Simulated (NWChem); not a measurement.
|  | SMILES | formula | geometry optimised at |
|---|---|---|---|
| A | COC(=O)OC | C3H6O3 | PBE0/def2-SVP |
| B | C1CC1(F)F | C3H4F2 | PBE0/def2-SVP |
| C | c1c[nH]cn1 | C3H4N2 | PBE0/def2-SVP |
| D | F[SiH3] | SiH3F | PBE0/def2-SVP |

Rank by solvation free energy in water, lowest first, as NWChem gives it at PBE0/def2-SVP with SMD on gas-phase geometries. Flexible species stand in one conformer each, which need not be the lowest.

C (-8.6 kcal/mol), A (-3.0 kcal/mol), B (-0.3 kcal/mol), D (0.9 kcal/mol)
